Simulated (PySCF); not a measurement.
# C5H8Si: the cost of one run

The runs use PySCF 2.14.0, with density-fitted response routines of our own; the level of theory stands in each step. All values are computed, except where a source is named. Atoms count from 0, in the outputs and in this text.

## 1. Starting geometry

14 atoms, charge 0, multiplicity 1; geometry from: GFN2-xTB. The atoms were then displaced at random by about 0.01 Å, so the start is not that level's minimum.

Bonds of the start (Å): C0–Si1 1.92, Si1–C2 1.90, C2–C3 1.29, C3–C4 1.47, C4–C5 1.33, C5–Si1 1.88, C0–H6 1.09, C0–H7 1.05, C0–H8 1.10, Si1–H9 1.48, C2–H10 1.08, C3–H11 1.10, C4–H12 1.10, C5–H13 1.08.

## 2. Optimising the geometry at PBE0-D3(BJ)/def2-SVP

The job: settings as JSON, then the geometry in Å.

```
{"job": {"xc": "PBE0", "basis": "def2-SVP", "d3": "d3bj", "grid": 1, "shake": 0.01, "kind": "geom"}, "charge": 0, "multiplicity": 1}
C      2.237130    -0.183390     0.216470
Si     0.508130    -0.097510     1.047710
C     -0.596610     1.354440     0.513750
C     -1.643030     0.888160    -0.079650
C     -1.780700    -0.568290    -0.206680
C     -0.766090    -1.267100     0.304800
H      2.145560    -0.065970    -0.866090
H      2.728900    -1.092280     0.425570
H      2.851680     0.648840     0.592280
H      0.620160    -0.218650     2.519900
H     -0.417260     2.408170     0.673550
H     -2.464270     1.508750    -0.460740
H     -2.672880    -0.984640    -0.686570
H     -0.757880    -2.345620     0.277970
```

Run with:

```console
OMP_NUM_THREADS=1 python probes_run.py task.json out
```

One launch serves the whole session: the jobs run in the order shown.

**Question.** How long does this first job take on 1 thread of Arm Neoverse V1, shared host, and how much memory does it need?

About 55 s, with a peak of 0.5 GiB.
